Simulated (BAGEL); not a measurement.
# C4H4Se (selenophene): HF/6-31G(d) (density fitting with cc-pvqz-jkfit, spherical functions)

What is the vertical ionisation energy of C4H4Se (selenophene) at HF/6-31G* (density fitting with cc-pvqz-jkfit, spherical functions)? 

The results are computed with BAGEL 1.2.2.

5 further runs of the same task are left out: 3 that didn't finish, 2 set aside as unsound or not needed.

### Step 1. The system as given

C4H4Se has 9 atoms, charge 0, and is taken as a singlet. SMILES: `c1cc[se]c1`. The shape is that of a PBE0-D4/def2-TZVP optimisation.

Bond lengths: C1–C2 1.423 Å, C2–C3 1.357 Å, C3–Se4 1.851 Å, C1–C5 1.357 Å, Se4–C5 1.851 Å, C1–H6 1.083 Å, C2–H7 1.083 Å, C3–H8 1.079 Å, C5–H9 1.079 Å. Some angles: C1–C2–C3 114.8°, C2–C1–C5 114.8°, C2–C3–Se4 111.4°, C3–Se4–C5 87.5°, C1–C5–Se4 111.4°, C1–C2–H7 122.8°, C3–C2–H7 122.4°, C2–C1–H6 122.8°, C5–C1–H6 122.4°, C2–C3–H8 127.7°.

### Step 2. The energy at HF/6-31G(d) (density fitting with cc-pvqz-jkfit, spherical functions)

Contents of hf.json:

```json
{ "bagel": [

{
  "title": "molecule",
  "basis": "6-31gs.json",
  "df_basis": "cc-pvqz-jkfit",
  "angstrom": "true",
  "geometry": [
    { "atom": "C", "xyz": [       0.161870,       0.966320,       0.120230 ] },
    { "atom": "C", "xyz": [       0.964250,      -0.189170,      -0.094240 ] },
    { "atom": "C", "xyz": [       0.270910,      -1.350970,      -0.203380 ] },
    { "atom": "Se", "xyz": [      -1.550740,      -1.070180,      -0.035800 ] },
    { "atom": "C", "xyz": [      -1.173010,       0.728430,       0.182560 ] },
    { "atom": "H", "xyz": [       0.580520,       1.959720,       0.225910 ] },
    { "atom": "H", "xyz": [       2.044320,      -0.148290,      -0.165330 ] },
    { "atom": "H", "xyz": [       0.666130,      -2.341940,      -0.366510 ] },
    { "atom": "H", "xyz": [      -1.964260,       1.446100,       0.336540 ] }
  ]
},

{
  "title": "hf"
},

{
  "title": "print",
  "file": "orbitals.molden",
  "orbitals": "true"
}

]}
```

The basis set 6-31G* is read from a file made from the Basis Set Exchange's data (not shown).

Started as:

```
$ BAGEL_NUM_THREADS=1 BAGEL hf.json > hf.out
```

Output:

```text
* using 1 threads per process

  ===============================================================
  ===============================================================

  *** Geometry ***

  { "atom" : "C", "xyz" : [      0.305890,      1.826080,      0.227202 ] },
  { "atom" : "C", "xyz" : [      1.822168,     -0.357479,     -0.178088 ] },
  { "atom" : "C", "xyz" : [      0.511946,     -2.552963,     -0.384332 ] },
  { "atom" : "Se", "xyz" : [     -2.930474,     -2.022347,     -0.067652 ] },
  { "atom" : "C", "xyz" : [     -2.216668,      1.376533,      0.344988 ] },
  { "atom" : "H", "xyz" : [      1.097024,      3.703334,      0.426908 ] },
  { "atom" : "H", "xyz" : [      3.863205,     -0.280227,     -0.312428 ] },
  { "atom" : "H", "xyz" : [      1.258803,     -4.425625,     -0.692604 ] },
  { "atom" : "H", "xyz" : [     -3.711913,      2.732733,      0.635968 ] },

  Number of auxiliary basis functions:      846

  Since a DF basis is specified, we compute 2- and 3-index integrals:
    o Being stored without compression. Storage requirement is 0.062 GB

  Number of basis functions:       96
  Number of electrons      :       62

    * METHOD: MOLECULE                             0.67

  *** RHF ***

  === Nuclear Repulsion ===
   313.4530955825

      * DIIS with orbital gradients will be used.

  === RHF iteration (6-31gs.json) ===
      0      -2553.19186779          0.01167917           0.16
      1      -2553.28062691          0.00564330           0.15
      2      -2553.30044792          0.00171519           0.16
      3      -2553.30324366          0.00041339           0.15
      4      -2553.30340337          0.00013838           0.15
      5      -2553.30346019          0.00005720           0.15
      6      -2553.30347165          0.00002359           0.15
      7      -2553.30347269          0.00000800           0.15
      8      -2553.30347285          0.00000234           0.16
      9      -2553.30347285          0.00000110           0.16
     10      -2553.30347285          0.00000033           0.16
     11      -2553.30347285          0.00000013           0.16
     12      -2553.30347285          0.00000004           0.16
     13      -2553.30347285          0.00000001           0.16
     14      -2553.30347285          0.00000001           0.16
    * SCF iteration converged.

    * Permanent dipole moment:
           (   -0.251505,    -0.173565,    -0.005799) a.u.

    * METHOD: HF                                   2.66

    * METHOD: PRINT                                0.01

  ===============================================================
```

Run time: 3.6 s. Hardware: 1 thread of Intel Xeon 6975P-C (Granite Rapids), shared host; peak memory 0.24 GiB.

### Step 3. The doublet cation

Contents of job.json:

```json
{ "bagel" : [

{
  "title" : "molecule",
  "basis" : "6-31gs.json",
  "df_basis" : "cc-pvqz-jkfit",
  "angstrom" : true,
  "geometry" : [
    { "atom" : "C", "xyz" : [       0.161870,       0.966320,       0.120230 ] },
    { "atom" : "C", "xyz" : [       0.964250,      -0.189170,      -0.094240 ] },
    { "atom" : "C", "xyz" : [       0.270910,      -1.350970,      -0.203380 ] },
    { "atom" : "Se", "xyz" : [      -1.550740,      -1.070180,      -0.035800 ] },
    { "atom" : "C", "xyz" : [      -1.173010,       0.728430,       0.182560 ] },
    { "atom" : "H", "xyz" : [       0.580520,       1.959720,       0.225910 ] },
    { "atom" : "H", "xyz" : [       2.044320,      -0.148290,      -0.165330 ] },
    { "atom" : "H", "xyz" : [       0.666130,      -2.341940,      -0.366510 ] },
    { "atom" : "H", "xyz" : [      -1.964260,       1.446100,       0.336540 ] }
  ]
},

{ "title" : "uhf", "charge" : 1, "nopen" : 1 },

{ "title" : "print", "file" : "orbitals.molden", "orbitals" : true }

]}
```

The basis set 6-31G* is read from a file made from the Basis Set Exchange's data (not shown).

Started as:

```
$ BAGEL_NUM_THREADS=1 BAGEL job.json > job.out
```

Output:

```text
* using 1 threads per process

  ===============================================================
  ===============================================================

  *** Geometry ***

  { "atom" : "C", "xyz" : [      0.305890,      1.826080,      0.227202 ] },
  { "atom" : "C", "xyz" : [      1.822168,     -0.357479,     -0.178088 ] },
  { "atom" : "C", "xyz" : [      0.511946,     -2.552963,     -0.384332 ] },
  { "atom" : "Se", "xyz" : [     -2.930474,     -2.022347,     -0.067652 ] },
  { "atom" : "C", "xyz" : [     -2.216668,      1.376533,      0.344988 ] },
  { "atom" : "H", "xyz" : [      1.097024,      3.703334,      0.426908 ] },
  { "atom" : "H", "xyz" : [      3.863205,     -0.280227,     -0.312428 ] },
  { "atom" : "H", "xyz" : [      1.258803,     -4.425625,     -0.692604 ] },
  { "atom" : "H", "xyz" : [     -3.711913,      2.732733,      0.635968 ] },

  Number of auxiliary basis functions:      846

  Since a DF basis is specified, we compute 2- and 3-index integrals:
    o Being stored without compression. Storage requirement is 0.062 GB

  Number of basis functions:       96
  Number of electrons      :       62

    * METHOD: MOLECULE                             0.67

  *** Open-shell HF ***

  === Nuclear Repulsion ===
   313.4530955825

      * DIIS with orbital gradients will be used.

  === UHF iteration (6-31gs.json) ===
      0      -2552.89572522          0.02100995           0.33
      1      -2552.99360604          0.00972032           0.32
      2      -2553.01041926          0.00580228           0.32
      3      -2553.01760652          0.00103491           0.31
      4      -2553.01968397          0.00033073           0.31
      5      -2553.02037979          0.00012608           0.32
      6      -2553.02098921          0.00013167           0.31
      7      -2553.02118390          0.00012659           0.31
      8      -2553.02138199          0.00012341           0.31
      9      -2553.02207698          0.00009208           0.31
     10      -2553.02241989          0.00006243           0.31
     11      -2553.02239125          0.00002392           0.31
     12      -2553.02244371          0.00002301           0.31
     13      -2553.02244279          0.00000692           0.31
     14      -2553.02244406          0.00000317           0.32
     15      -2553.02244436          0.00000100           0.32
     16      -2553.02244437          0.00000041           0.32
     17      -2553.02244437          0.00000012           0.31
     18      -2553.02244437          0.00000010           0.31
     19      -2553.02244437          0.00000009           0.32
     20      -2553.02244437          0.00000008           0.32
     21      -2553.02244437          0.00000007           0.32
     22      -2553.02244437          0.00000006           0.31
     23      -2553.02244437          0.00000005           0.31
     24      -2553.02244437          0.00000004           0.31
     25      -2553.02244437          0.00000003           0.31
     26      -2553.02244437          0.00000002           0.31
     27      -2553.02244437          0.00000001           0.31
     28      -2553.02244437          0.00000001           0.32
    * SCF iteration converged.

    * S^2 (UHF) is 0.9772

    * Permanent dipole moment:
           (   -0.565420,    -0.390183,    -0.013043) a.u.

    * METHOD: UHF                                  9.45

    * METHOD: PRINT                                0.01

  ===============================================================
```

Run time: 11 s. Hardware: 1 thread of Intel Xeon 6975P-C (Granite Rapids), shared host; peak memory 0.24 GiB.

### Step 4. Results

At HF/6-31G* (density fitting with cc-pvqz-jkfit, spherical functions):

| quantity | value |
| --- | --- |
| singlet C4H4Se: total energy | -2553.30347 Eh |
| singlet C4H4Se: dipole moment | 0.78 D |
| singlet C4H4Se: HOMO energy | -8.82 eV |
| singlet C4H4Se: LUMO energy | 3.41 eV |
| singlet C4H4Se: HOMO–LUMO gap | 12.23 eV |
| doublet cation: total energy | -2553.02244 Eh |
| doublet cation: ⟨S²⟩ | 0.977 |
| vertical ionisation energy (to the doublet cation) | 7.647 eV |

What this shows: The vertical ionisation energy comes to 7.65 eV (738 kJ/mol). −ε(HOMO) before ionisation, 8.82 eV, is 1.17 eV above this ionisation energy. ⟨S²⟩ (doublet cation) is 0.98 where a pure doublet has 0.75: the reference is spin-contaminated.
